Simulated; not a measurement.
**NBrO (nitrosyl bromide) at HF/STO-3G**

What is the electronic atomisation energy of NBrO (nitrosyl bromide) at HF/STO-3G? 

The calculation is run with an electronic-structure code.

48 further runs of the same task are left out: 48 set aside as unsound or not needed.

### 1 The molecule

The species is NBrO (3 atoms), meant as a singlet with charge 0. SMILES: `O=NBr`. Geometry: relaxed at PBE0-D4/def2-TZVP.

Bond lengths: O1–N2 1.126 Å, N2–Br3 2.117 Å. Angles: O1–N2–Br3 114.9°.

### 2 A single-point energy at HF/STO-3G

job.yaml

```yaml
crystal:
  periodic: [false, false, false]
  atoms:
    - {symbol: O, position_ang: [0.941780, -0.646800, 0.448530]}
    - {symbol: "N", position_ang: [-0.044940, -0.636480, -0.092930]}
    - {symbol: Br, position_ang: [-0.896840, 1.283280, -0.355590]}
basis:
  gaussian: {orbitals: STO-3G}
accuracy: high
output: {orbitals: {seedname: orbitals}}
hamiltonian: {xc: hf}
```

Started as:

```bash
$ dft run job.yaml --threads 1 --pin off --max-ram 3480MiB --events-out events.jsonl --progress --plain --runs-dir runs
```

Log:

```text
Warning: RAYON_NUM_THREADS=1 ignored (pool sized by the plan → 1); use --threads N
Functional definition: HF
  name "HF"
  exchange = exact_x
  correlation = 0
394 factors; integrals over basis functions are off by at most 3.3e-8 eV
mean field evaluation 1: about -72709.4901 eV, gradient 1.9e1 eV
mean field evaluation 2: about -72709.5989 eV, gradient 1.9e1 eV
mean field evaluation 4: about -72712.5940 eV, gradient 2.6e0 eV
mean field evaluation 8: about -72712.7034 eV, gradient 1.7e-1 eV
mean field -72712.70360071 eV, -2672.1425708852 hartree, gradient 2.8e-8 eV, S^2 0.000000; 0 other end points of the search recorded, 0 dependent functions left out
reference -72712.70360071 eV, -2672.1425708852 hartree; 25, 25 occupied and 3, 3 virtual orbitals, 394 factors
Total energy: -72712.70360071 eV, -2672.1425708852 hartree
```

Run time: 0.2 s. Hardware: 1 thread of Arm Neoverse V1, shared host.

### 3 The Br atom at the same level

in.yaml

```yaml
crystal:
  periodic: [false, false, false]
  atoms:
    - {symbol: Br, position_ang: [0.000000, 0.000000, 0.000000]}
basis:
  gaussian: {orbitals: STO-3G}
magnetization: {spin_polarized: true, initial_magnetization: 1}
hamiltonian: {xc: hf}
accuracy: high
```

Run the same way, it converges to -2544.63678 Eh (log not shown).

### 4 The N atom at the same level

molecule.yaml

```yaml
crystal:
  periodic: [false, false, false]
  atoms:
    - {symbol: "N", position_ang: [0.000000, 0.000000, 0.000000]}
basis:
  gaussian: {orbitals: STO-3G}
magnetization: {spin_polarized: true, initial_magnetization: 3}
hamiltonian: {xc: hf}
accuracy: high
```

Run the same way, it converges to -53.71901 Eh (log not shown).

### 5 The O atom, same level

run.yaml

```yaml
crystal:
  periodic: [false, false, false]
  atoms:
    - symbol: O
      position_ang: [0.000000, 0.000000, 0.000000]
basis:
  gaussian:
    orbitals: STO-3G
magnetization:
  spin_polarized: true
  initial_magnetization: 2
hamiltonian:
  xc: hf
accuracy: high
```

Run the same way, it converges to -73.80415 Eh (log not shown).

### 6 Outcome

At HF/STO-3G:

```
                     quantity           value
       molecule: total energy  -2672.14257 Eh
        molecule: HOMO energy        -7.96 eV
        molecule: LUMO energy         4.75 eV
      molecule: HOMO–LUMO gap        12.71 eV
        Br atom: total energy  -2544.63678 Eh
                Br atom: ⟨S²⟩           0.750
         N atom: total energy    -53.71901 Eh
                 N atom: ⟨S²⟩           3.750
         O atom: total energy    -73.80415 Eh
                 O atom: ⟨S²⟩           2.000
electronic atomisation energy       -0.473 eV
```

In words: At this level the free atoms lie 0.47 eV (10.9 kcal/mol) below the molecule. In a minimal basis such a difference can be off by several eV, whatever the method.
